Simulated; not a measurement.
Crystal: PtSe.

```
Pt Se
1.0
     0.00000    3.03745    3.03745
     3.03745    0.00000    3.03745
     3.03745    3.03745    0.00000
Pt Se
1 1
Direct
  0.00000 0.00000 0.00000
  0.25000 0.25000 0.25000
```

The cell comes from a database or a generator and needn't be the stable form of this composition.

* Program: an electronic-structure code
* Task: relaxation of cell and atoms
* Functional: HSEsol
* Potentials or basis: built-in PAW
* Cutoff: 420 eV (not typed: the program's choice for these potentials)
* k mesh: 4 × 4 × 4
* Occupations: fermi-dirac, width 0.05 eV
* Spin: no spin polarisation

At the start: volume 28.02 Å³/atom.

Question: Where does the relaxation end?

Answer: It ends after 6 steps and the volume is 21.68 Å³/atom (-22.6 %); space group F-43m (No. 216, to 0.05 Å).

The path:
```tsv
step	energy change (eV)	largest force (eV/Å)	volume (Å³)
1	0.0000	0.0000	56.05
2	-0.6570	0.0000	48.24
3	-0.7842	0.0000	41.20
4	-0.8272	0.0000	43.87
5	-0.8297	0.0000	43.36
6	-0.8271	0.0000	43.36
```

Final structure:
```
CELL_PARAMETERS angstrom
0.00000 2.78840 2.78840
2.78840 0.00000 2.78840
2.78840 2.78840 0.00000
ATOMIC_POSITIONS crystal
Pt 0.00000 0.00000 0.00000
Se 0.25000 0.25000 0.25000
```

Caveat: the k mesh is coarse (spacing up to 0.45 Å⁻¹), so the values aren't converged, least of all with exact exchange; the volume moved by over 15 %; the plane-wave basis is chosen anew once the cell has moved, so the energies of steps on either side of that aren't comparable; the PAW data sets come from PBE, with cores solved anew for the run's functional, which leaves a small shift of forces and pressure.

Cost: the HSEsol cell relaxation behind this (2 atoms in its input) needed 49 s on one NVIDIA H100 GPU, with 2 threads of AMD EPYC 7R13 (Zen 3). The host was shared, so the time is rough. The program was a development build.
